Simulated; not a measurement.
# Sb: from a guess to a relaxed structure, part 3 of 3

The task: take a trial cell of Sb to zero force and stress.

DFT PBE, scalar-relativistic, plane waves, PAW.

### Step 4. Relaxation on the finer mesh

The end of the coarse run is made exact in the group found at a tolerance of 0.06 Å and reduced to its primitive cell.

Input file input.yaml:

```yaml
crystal:
  lattice:
    - [3.3635771806, -3.8025992857, 0.0]
    - [3.3635771806, 3.8025992857, 0.0]
    - [-3.2944696033, 0.0, 7.4718211433]
  atoms:
    - { symbol: Sb, position: [0.1226525979, 0.3814654805, 0.360994818] }
    - { symbol: Sb, position: [0.6185345195, 0.8773474021, 0.139005182] }
    - { symbol: Sb, position: [0.8773474021, 0.6185345195, 0.639005182] }
    - { symbol: Sb, position: [0.3814654805, 0.1226525979, 0.860994818] }
    - { symbol: Sb, position: [0.0, 0.5, 0.0] }
    - { symbol: Sb, position: [0.5, 0.0, 0.5] }
basis:
  ecutwfc: 420
kpoints:
  mp_grid: { grid: [8, 8, 6] }
hamiltonian:
  xc: pbe
scf:
  occupations: { method: gaussian, width: 0.1 }
output:
  forces: true
  stress: true
  eigenvalues: true
relax:
  adjacent_minimum: "off"
  f_tol: 0.01
  max_steps: 80
  cell: { stress_tol: 0.05 }
```

Launch:

```console
$ dft run input.yaml --threads 1 --pin off --max-ram 2560MiB --backend cpu --events-out ev --progress --plain --runs-dir out
```

What it wrote:

```text
Warning: RAYON_NUM_THREADS=1 ignored (pool sized by the plan → 1); use --threads N
Engine: dft, aarch64-unknown-linux-gnu
Pseudopotentials: kind: paw
Pseudopotential: Sb, paw, valence charge 15, recommended cutoff 420 eV (normal), Sb.paw
Functional definition: PBE
  parameter kappa = 0.804
  parameter beta = 0.06672455060314922
  exchange = pbe_x(kappa = kappa, mu = beta*pi^2/3)
  correlation = pbe_c(beta = beta)
Crystal: 6 atoms, lattice volume = 191.134 Å³
Basis set: ecut = 420 eV, 3735 PW (Γ), exchange–correlation on 72×72×120 points (8 copies of the dense FFT grid, shifted against one another)
Bands: 54, of which v1, the nominal top of the filled ones, is band 45 counted from 1 (44 counted from 0)
Symmetry: 4 space group operations
Space group: C2/c (ITA 15), of the structure as read, at distance tolerance 5.8e-5 Å
k-points: 114 of 384
Non-local potential: Sb, projectors of the file, l = 0: 2, l = 1: 2, l = 2: 2, l = 3: 2
PAW form: soft (Blöchl's): semilocal exchange-correlation on the pseudo side does not see the compensation charge
PAW one-centre angular grid: Sb, 590 points (default); XC on 64 Gauss nodes
Initial density: superposition of atomic densities (neutral atoms: chi_scale 0, normalization atom), corrected by the library's trained network
Initial wavefunctions: pseudopotential atomic-orbital guess
Functional: x = pbe(κ = 0.804, μ = 0.2195149727645171), c = pbe(β = 0.06672455060314922)
SCF iter   1: F=—  HF=-38905.975416 eV  |F-HF|=—  |Δ(HF+E_count)|=         —  Δρ=1.32e-3  dr2=3.92e-3  ethr=1.77e-3  ⟨swp⟩=7.5  Hψ=24211  notcnv=0  defer=1
preconditioner: auto → Kerker (q_TF=auto, 2.406 Å⁻¹)  [metal: Δε(μ)=0.011 eV  Ē_g=7.520 eV  σ=0.100 eV  W_gap=0.06  n_scr=36 (ndim 8)  ℏωp=14.7 eV  f_vac=0.006  D(μ)=3.04/eV (n_scr^D=14)]
SCF iter   2: F=—  HF=-38905.972356 eV  |F-HF|=—  |Δ(HF+E_count)|=   3.06e-3  Δρ=8.86e-4  dr2=1.99e-3  ethr=4.35e-6  ⟨swp⟩=2.1  Hψ=12362  notcnv=0  defer=1
SCF iter   3: F=—  HF=-38905.973260 eV  |F-HF|=—  |Δ(HF+E_count)|=   9.04e-4  Δρ=4.37e-4  dr2=4.67e-4  ethr=2.21e-6  ⟨swp⟩=2.7  Hψ=10795  notcnv=0  defer=1
SCF iter   4: F=—  HF=-38905.973256 eV  |F-HF|=—  |Δ(HF+E_count)|=   3.78e-6  Δρ=2.51e-4  dr2=1.29e-4  ethr=5.18e-7  ⟨swp⟩=2.0  Hψ=7534  notcnv=0  defer=1
SCF iter   5: F=—  HF=-38905.973239 eV  |F-HF|=—  |Δ(HF+E_count)|=   1.76e-5  Δρ=5.75e-5  dr2=7.62e-6  ethr=1.43e-7  ⟨swp⟩=2.0  Hψ=10959  notcnv=0  defer=1
SCF iter   6: F=—  HF=-38905.973251 eV  |F-HF|=—  |Δ(HF+E_count)|=   1.22e-5  Δρ=2.72e-5  dr2=1.17e-6  ethr=8.47e-9  ⟨swp⟩=2.0  Hψ=7542  notcnv=0  defer=1
SCF iter   7: F=-38905.973250 eV  HF=-38905.973250 eV  |F-HF|=9.53e-10  |Δ(HF+E_count)|=   2.86e-7  Δρ=5.03e-6  dr2=7.94e-8  ethr=1.11e-10  ⟨swp⟩=7.9  Hψ=28907  notcnv=0
SCF 1 converged in 7 iterations: F = -38905.973250 eV  dr2 = 7.94e-8
relax step   1: F+E_penalty+E_count = -38905.97325041 eV  Δ(F+E_penalty+E_count) = +0.000e0 eV  max|allowed force component| = 6.004e-2 eV/Å  Δτ_max = 0.0000 Å  P = +0.034 GPa  Ω = 191.134 Å³  (7 SCF iters, dr2 threshold 1.00e-7 eV, accepted)
Crystal: 6 atoms, lattice volume = 191.338 Å³
Basis set: ecut = 420 eV, 3739 PW (Γ), exchange–correlation on 72×72×120 points (8 copies of the dense FFT grid, shifted against one another)
Initial density: handed on by an earlier stage of this run
Initial wavefunctions: those handed on with the density
iter 1 solved again at ethr=2.12e-6 eV; its pass at ethr=3.10e-3 eV (dr2=1.91e-3 eV) is discarded
SCF iter   1: F=—  HF=-38906.001245 eV  |F-HF|=—  |Δ(HF+E_count)|=         —  Δρ=1.12e-3  dr2=1.96e-3  ethr=2.12e-6  ⟨swp⟩=3.7  Hψ=35582  notcnv=0
preconditioner: auto → Kerker (q_TF=auto, 2.406 Å⁻¹)  [metal: Δε(μ)=0.007 eV  Ē_g=7.520 eV  σ=0.100 eV  W_gap=0.04  n_scr=36 (ndim 8)  ℏωp=14.7 eV  f_vac=0.009  D(μ)=3.03/eV (n_scr^D=14)]
SCF iter   2: F=—  HF=-38906.001213 eV  |F-HF|=—  |Δ(HF+E_count)|=   3.22e-5  Δρ=6.96e-4  dr2=8.54e-4  ethr=2.12e-6  ⟨swp⟩=1.0  Hψ=6156  notcnv=0
SCF iter   3: F=—  HF=-38906.001240 eV  |F-HF|=—  |Δ(HF+E_count)|=   2.68e-5  Δρ=9.96e-5  dr2=3.40e-5  ethr=9.48e-7  ⟨swp⟩=2.2  Hψ=7380  notcnv=0
SCF iter   4: F=—  HF=-38906.001264 eV  |F-HF|=—  |Δ(HF+E_count)|=   2.40e-5  Δρ=4.94e-5  dr2=8.28e-6  ethr=3.78e-8  ⟨swp⟩=2.5  Hψ=9256  notcnv=0
SCF iter   5: F=—  HF=-38906.001266 eV  |F-HF|=—  |Δ(HF+E_count)|=   2.51e-6  Δρ=1.42e-5  dr2=7.98e-7  ethr=9.20e-9  ⟨swp⟩=2.0  Hψ=7871  notcnv=0
SCF iter   6: F=-38906.001267 eV  HF=-38906.001267 eV  |F-HF|=2.96e-8  |Δ(HF+E_count)|=   3.76e-7  Δρ=5.19e-6  dr2=9.15e-8  ethr=6.67e-10  ⟨swp⟩=5.9  Hψ=23266  notcnv=0
SCF 2 converged in 6 iterations: F = -38906.001267 eV  dr2 = 9.15e-8
relax step   2: F+E_penalty+E_count = -38906.00126664 eV  Δ(F+E_penalty+E_count) = -2.802e-2 eV  max|allowed force component| = 2.620e-2 eV/Å  Δτ_max = 0.0474 Å  P = -0.188 GPa  Ω = 191.338 Å³  energy of the carried Pulay correction = -3.898e-5 eV  (6 SCF iters, dr2 threshold 6.00e-7 eV, accepted)
Crystal: 6 atoms, lattice volume = 187.236 Å³
Basis set: ecut = 420 eV, 3679 PW (Γ), exchange–correlation on 72×72×120 points (8 copies of the dense FFT grid, shifted against one another)
iter 1 solved again at ethr=1.19e-5 eV; its pass at ethr=3.10e-3 eV (dr2=1.07e-2 eV) is discarded
SCF iter   1: F=—  HF=-38906.027389 eV  |F-HF|=—  |Δ(HF+E_count)|=         —  Δρ=2.56e-3  dr2=1.06e-2  ethr=1.19e-5  ⟨swp⟩=2.5  Hψ=36038  notcnv=0
preconditioner: auto → Kerker (q_TF=auto, 2.415 Å⁻¹)  [metal: Δε(μ)=0.003 eV  Ē_g=7.586 eV  σ=0.100 eV  W_gap=0.02  n_scr=44 (ndim 8)  ℏωp=14.9 eV  f_vac=0.004  D(μ)=2.67/eV (n_scr^D=10)]
SCF iter   2: F=—  HF=-38906.027283 eV  |F-HF|=—  |Δ(HF+E_count)|=   1.06e-4  Δρ=1.59e-3  dr2=4.65e-3  ethr=1.18e-5  ⟨swp⟩=1.0  Hψ=6156  notcnv=0
SCF iter   3: F=—  HF=-38906.027477 eV  |F-HF|=—  |Δ(HF+E_count)|=   1.95e-4  Δρ=2.57e-4  dr2=2.40e-4  ethr=5.17e-6  ⟨swp⟩=2.4  Hψ=7383  notcnv=0
SCF iter   4: F=—  HF=-38906.027510 eV  |F-HF|=—  |Δ(HF+E_count)|=   3.25e-5  Δρ=1.16e-4  dr2=4.57e-5  ethr=2.66e-7  ⟨swp⟩=2.2  Hψ=7608  notcnv=0
SCF iter   5: F=—  HF=-38906.027522 eV  |F-HF|=—  |Δ(HF+E_count)|=   1.22e-5  Δρ=3.34e-5  dr2=4.04e-6  ethr=5.08e-8  ⟨swp⟩=2.0  Hψ=7846  notcnv=0
SCF iter   6: F=-38906.027524 eV  HF=-38906.027524 eV  |F-HF|=1.26e-7  |Δ(HF+E_count)|=   1.86e-6  Δρ=1.17e-5  dr2=4.33e-7  ethr=6.67e-10  ⟨swp⟩=7.0  Hψ=25452  notcnv=0
SCF 3 converged in 6 iterations: F = -38906.027524 eV  dr2 = 4.33e-7
relax step   3: F+E_penalty+E_count = -38906.02752411 eV  Δ(F+E_penalty+E_count) = -2.626e-2 eV  max|allowed force component| = 8.061e-2 eV/Å  Δτ_max = 0.0963 Å  P = +0.022 GPa  Ω = 187.236 Å³  energy of the carried Pulay correction = +7.526e-4 eV  (6 SCF iters, dr2 threshold 6.00e-7 eV, accepted)
[... 10 lines left out ...]
relax step   4: F+E_penalty+E_count = -38906.04291044 eV  Δ(F+E_penalty+E_count) = -1.539e-2 eV  max|allowed force component| = 1.328e-1 eV/Å  Δτ_max = 0.0453 Å  P = +0.104 GPa  Ω = 186.538 Å³  energy of the carried Pulay correction = +8.891e-4 eV  (5 SCF iters, dr2 threshold 6.00e-7 eV, accepted)
[... 10 lines left out ...]
relax step   5: F+E_penalty+E_count = -38906.04968551 eV  Δ(F+E_penalty+E_count) = -6.775e-3 eV  max|allowed force component| = 1.510e-2 eV/Å  Δτ_max = 0.0235 Å  P = -0.055 GPa  Ω = 186.355 Å³  energy of the carried Pulay correction = +9.249e-4 eV  (5 SCF iters, dr2 threshold 6.00e-7 eV, accepted)
[... 10 lines left out ...]
relax step   6: F+E_penalty+E_count = -38906.04988807 eV  Δ(F+E_penalty+E_count) = -2.026e-4 eV  max|allowed force component| = 1.076e-2 eV/Å  Δτ_max = 0.0072 Å  P = +0.051 GPa  Ω = 186.028 Å³  energy of the carried Pulay correction = +9.889e-4 eV  (5 SCF iters, dr2 threshold 5.69e-8 eV, accepted)
[... 10 lines left out ...]
relax step   7: F+E_penalty+E_count = -38906.05001404 eV  Δ(F+E_penalty+E_count) = -1.260e-4 eV  max|allowed force component| = 2.221e-3 eV/Å  Δτ_max = 0.0094 Å  P = +0.005 GPa  Ω = 185.937 Å³  energy of the carried Pulay correction = +1.007e-3 eV  (5 SCF iters, dr2 threshold 2.92e-8 eV, accepted)
[... 12 lines left out ...]
relax step   8: F+E_penalty+E_count = -38906.05004124 eV  Δ(F+E_penalty+E_count) = -2.720e-5 eV  max|allowed force component| = 1.420e-3 eV/Å  Δτ_max = 0.0045 Å  P = -0.013 GPa  Ω = 186.170 Å³  energy of the carried Pulay correction = +9.612e-4 eV  (8 SCF iters, accepted)
Initial wavefunctions: pseudopotential atomic-orbital guess (no wavefunctions were taken with the density)
iter 1 solved again at ethr=1.79e-7 eV; its pass at ethr=3.10e-3 eV (dr2=1.61e-4 eV) is discarded
SCF iter   1: F=—  HF=-38906.049037 eV  |F-HF|=—  |Δ(HF+E_count)|=         —  Δρ=7.19e-5  dr2=9.91e-7  ethr=1.79e-7  ⟨swp⟩=3.1  Hψ=38374  notcnv=0
SCF iter   2: F=—  HF=-38906.049110 eV  |F-HF|=—  |Δ(HF+E_count)|=   7.39e-5  Δρ=3.86e-5  dr2=3.02e-7  ethr=1.10e-9  ⟨swp⟩=2.5  Hψ=10121  notcnv=0
SCF iter   3: F=—  HF=-38906.049112 eV  |F-HF|=—  |Δ(HF+E_count)|=   1.84e-6  Δρ=2.05e-6  dr2=2.87e-9  ethr=3.36e-10  ⟨swp⟩=2.6  Hψ=11292  notcnv=0
SCF iter   4: F=—  HF=-38906.049112 eV  |F-HF|=—  |Δ(HF+E_count)|=   2.95e-9  Δρ=7.07e-7  dr2=7.26e-10  ethr=3.18e-12  ⟨swp⟩=2.9  Hψ=11505  notcnv=0
SCF iter   5: F=-38906.049112 eV  HF=-38906.049112 eV  |F-HF|=3.64e-11  |Δ(HF+E_count)|=  8.73e-11  Δρ=1.50e-7  dr2=4.34e-11  ethr=1.00e-12  ⟨swp⟩=4.3  Hψ=23446  notcnv=0
SCF 9 converged in 5 iterations: F = -38906.049112 eV  dr2 = 4.34e-11
relax step   9: F+E_penalty+E_count = -38906.04911227 eV  Δ(F+E_penalty+E_count) = +9.290e-4 eV  max|allowed force component| = 1.496e-3 eV/Å  Δτ_max = 0.0000 Å  P = -0.016 GPa  Ω = 186.170 Å³  stress off target by 3.21e-2 GPa  SCF on the basis re-selected at this cell (its energy is not comparable with the rows above)  (5 SCF iters)
basis re-selected at this cell: Δ(F+E_penalty+E_count) = +9.290e-4 eV, ΔP = -0.003 GPa vs the last step (what re-selecting the basis moved, of the pressure what is left beyond the Pulay correction that the steps carried, after the strain that the cell walked since its last selection, with what the two solves' SCF thresholds leave and, on support functions, any second-order correction that the steps lacked; it is no measure of the basis error at this ecutwfc). This SCF's stress stands 3.21e-2 GPa from its target on what of the cell is left free (relax.cell.stress_tol is 5.00e-2 GPa) and its largest allowed force component is 1.50e-3 eV/Å (relax.f_tol is 1.00e-2 eV/Å): within both
SCF converged after 5 iterations
Free energy (F): -38906.049112 eV
Harris-Foulkes:  -38906.049112 eV  (|F-HF|=3.64e-11)
Internal energy: -38906.037098 eV  (E = F + TS)
E sigma→0 (E₀):  -38906.043105 eV
Entropy (-TS):   -0.012015 eV (-2.002 meV/atom)
Fermi energy:    9.451013 eV
--- Per-component energies (eV) ---
  E_band       = -1049.121415
  E_kinetic    = 1238.023989
  E_local      = -9674.300537  (includes V_loc(G=0)·N_el)
  E_nonlocal   = 2171.276373
  E_hartree    = 4376.989888
  E_xc         = -829.136723
  E_vxc        = -575.367992  (∫ρ·V_xc dr)
  E_paw        = -27449.922676  (= ΣΔE_a)
  E_vpaw       = -2962.732226  (= ΣTr[D̂ρ^β])
  E_aug_tail   = -0.000009  (compensation charges beyond the density's cutoff)
  E_ewald      = -8738.967402
  E_smearing   = -0.012015  (= −TS)
  E_closure    = -0.000000  (closes the sum)
  Σ components = -38906.049112   (vs F -38906.049112, Δ=0.00e0)
--- Forces (eV/Å), atoms counted from 1 ---
  atom   1  Sb    -0.00124701    -0.00149616    -0.00085009
  atom   2  Sb     0.00124701    -0.00149616     0.00085009
  atom   3  Sb     0.00124701     0.00149616     0.00085009
  atom   4  Sb    -0.00124701     0.00149616    -0.00085009
  atom   5  Sb     0.00000000     0.00000000     0.00000000
  atom   6  Sb     0.00000000     0.00000000     0.00000000
  max |Σ_I F_I| component: 5.05e-29 eV/Å
--- Stress (GPa, compression-positive) ---
       -0.011050       0.000000       0.001794
        0.000000      -0.032082       0.000000
        0.001794       0.000000      -0.006030
  P = ⅓ Tr σ = -0.0164 GPa (-0.164 kbar)
--- Band table (eV; the first three rows and the last of 114) ---
  k-point 0: bands = ["-19.7628", "-19.7495", "-19.7379", "-19.7113", "-19.6963", "-19.6871", "-19.6846", "-19.6838", "-19.6738", "-19.6652", "-19.6648", "-19.6612", "-19.6516", "-19.6481", "-19.6465", "-19.6461", "-19.6409", "-19.6236", "-19.6236", "-19.6203", "-19.6059", "-19.6009", "-19.5977", "-19.5966", "-19.5847", "-19.5815", "-19.5745", "-19.5738", "-19.5590", "-19.5473", "-2.7909", "-0.8206", "-0.2868", "1.5315", "2.0559", "2.1690", "5.5046", "5.6424", "6.5550", "6.9134", "7.2894", "8.3120", "8.3305", "8.5982", "9.3246", "9.6067", "9.6508", "10.6936", "11.0550", "11.1391", "11.5247", "12.7193", "12.8997", "13.3092"]
  k-point 1: bands = ["-19.7603", "-19.7484", "-19.7384", "-19.7170", "-19.6954", "-19.6898", "-19.6872", "-19.6843", "-19.6751", "-19.6683", "-19.6605", "-19.6597", "-19.6555", "-19.6475", "-19.6436", "-19.6375", "-19.6364", "-19.6258", "-19.6208", "-19.6192", "-19.6090", "-19.6024", "-19.5981", "-19.5949", "-19.5877", "-19.5825", "-19.5761", "-19.5754", "-19.5563", "-19.5475", "-2.7273", "-1.2595", "0.2265", "1.5451", "1.9309", "2.2158", "5.5583", "5.6765", "6.4014", "6.9724", "7.1402", "7.5414", "8.0472", "9.1926", "9.4012", "10.0252", "10.0257", "10.4904", "11.0725", "11.1830", "11.6591", "12.7618", "13.0175", "13.1191"]
  k-point 2: bands = ["-19.7531", "-19.7456", "-19.7399", "-19.7292", "-19.6950", "-19.6941", "-19.6902", "-19.6835", "-19.6779", "-19.6721", "-19.6621", "-19.6610", "-19.6475", "-19.6453", "-19.6396", "-19.6270", "-19.6259", "-19.6250", "-19.6202", "-19.6183", "-19.6121", "-19.6038", "-19.5995", "-19.5956", "-19.5938", "-19.5885", "-19.5783", "-19.5761", "-19.5521", "-19.5482", "-2.5371", "-1.7909", "0.9519", "1.5928", "1.7641", "2.0920", "5.6921", "5.7923", "6.2318", "6.3251", "7.1876", "7.2414", "7.8613", "8.8893", "9.4821", "10.1116", "10.9703", "11.1247", "11.2348", "11.2662", "11.9387", "12.4874", "12.6723", "13.5535"]
  k-point 113: bands = ["-19.7454", "-19.7454", "-19.7355", "-19.7355", "-19.6933", "-19.6933", "-19.6755", "-19.6755", "-19.6629", "-19.6629", "-19.6571", "-19.6571", "-19.6471", "-19.6471", "-19.6377", "-19.6377", "-19.6255", "-19.6255", "-19.6134", "-19.6134", "-19.6065", "-19.6065", "-19.6002", "-19.6002", "-19.5962", "-19.5962", "-19.5837", "-19.5837", "-19.5689", "-19.5689", "-0.5060", "-0.5060", "-0.1949", "-0.1949", "1.2225", "1.2225", "4.9828", "4.9828", "5.1486", "5.1486", "6.1455", "6.1455", "8.5190", "8.5190", "11.0598", "11.0598", "11.1878", "11.1878", "12.9294", "12.9294", "13.6317", "13.6317", "13.6986", "13.6986"]
--- Relaxed structure (8 steps of the walk, 8 accepted, 1 SCFs on fresh bases) ---
  F+E_penalty+E_count = -38906.04911227 eV   max|allowed force component| = 1.496e-3 eV/Å   (the final SCF, on the basis selected at the relaxed cell)
  cell:  # Å, volume = 186.1697 Å³
    - [3.3840405406823417, -3.497240598176981, -0.07914738079274419]
    - [3.3840405406823417, 3.497240598176981, -0.07914738079274419]
    - [-3.490329830565302, 0.0, 7.9469793689822525]
  atoms:
    - { symbol: Sb, position: [0.099468133291304, 0.3987208708398896, 0.3470848164540116] }
    - { symbol: Sb, position: [0.6012791291601104, 0.9005318667086958, 0.15291518354598832] }
    - { symbol: Sb, position: [0.9005318667086959, 0.6012791291601105, 0.6529151835459884] }
    - { symbol: Sb, position: [0.3987208708398896, 0.09946813329130405, 0.8470848164540117] }
    - { symbol: Sb, position: [1.951563910473908e-17, 0.49999999999999994, -8.673617379884035e-19] }
    - { symbol: Sb, position: [0.5, 0.0, 0.5000000000000001] }
```

It took 11 min on 1 thread of Arm Neoverse V1, shared host; peak memory 0.96 GiB.

Relaxation path:

| step | E - E(step 1) (eV/cell) | largest force component (eV/Å) | pressure (GPa) | volume (Å³) |
| --- | --- | --- | --- | --- |
| 1 | 0.0000 | 0.0600 | 0.03 | 191.13 |
| 2 | -0.0280 | 0.0262 | -0.19 | 191.34 |
| 3 | -0.0543 | 0.0806 | 0.02 | 187.24 |
| 4 | -0.0697 | 0.1328 | 0.10 | 186.54 |
| 5 | -0.0764 | 0.0151 | -0.06 | 186.35 |
| 6 | -0.0766 | 0.0108 | 0.05 | 186.03 |
| 7 | -0.0768 | 0.0022 | 0.01 | 185.94 |
| 8 | -0.0768 | 0.0014 | -0.01 | 186.17 |
| 9 | -0.0759 | 0.0015 | -0.02 | 186.17 |

Step 1 is the start. Step 9 repeats the geometry before it on a plane-wave basis chosen anew for that cell, so its energy need not be comparable with the rows above.

Lengths and angles in the start's conventional setting:

|  | before | after | change |
| --- | --- | --- | --- |
| a (Å) | 6.727 | 6.770 | +0.6 % |
| b (Å) | 7.605 | 6.994 | -8.0 % |
| c (Å) | 8.166 | 8.680 | +6.3 % |
| β (°) | 113.79 | 115.05 | +1.1 % |
| volume (Å³/atom) | 31.86 | 31.03 | -2.6 % |
| shortest distance (Å) | 2.927 | 2.998 | +2.4 % |
| space group (0.01 Å) | C2/c | C2/c | same |

The run keeps the 4 symmetry operations of the start, so it could not have lowered the symmetry.

### Step 5. Outcome

What follows sums up all 3 parts. Changes of volume or cell count from the first structure of part 1.

```
                              quantity                                                                       value
symmetry at the end (tolerance 0.05 Å)                                                   space group C2/c (No. 15)
                     conventional cell  a = 6.770 Å, b = 6.994 Å, c = 8.450 Å, α = 90.00°, β = 111.48°, γ = 90.00°
                                volume                                                               31.03 Å³/atom
        energy over the standard state                                                               +0.15 eV/atom
                       gap on the mesh                                                                none (metal)
```

What this shows: The space group C2/c (No. 15) is kept, and the volume per atom grows by 23.5 % from the first guess. It lies above the element's standard state, so it is metastable at best. No finished test with a distortion of lower symmetry is shown, so the end may be a saddle point. Spin-orbit coupling is left out for Sb.
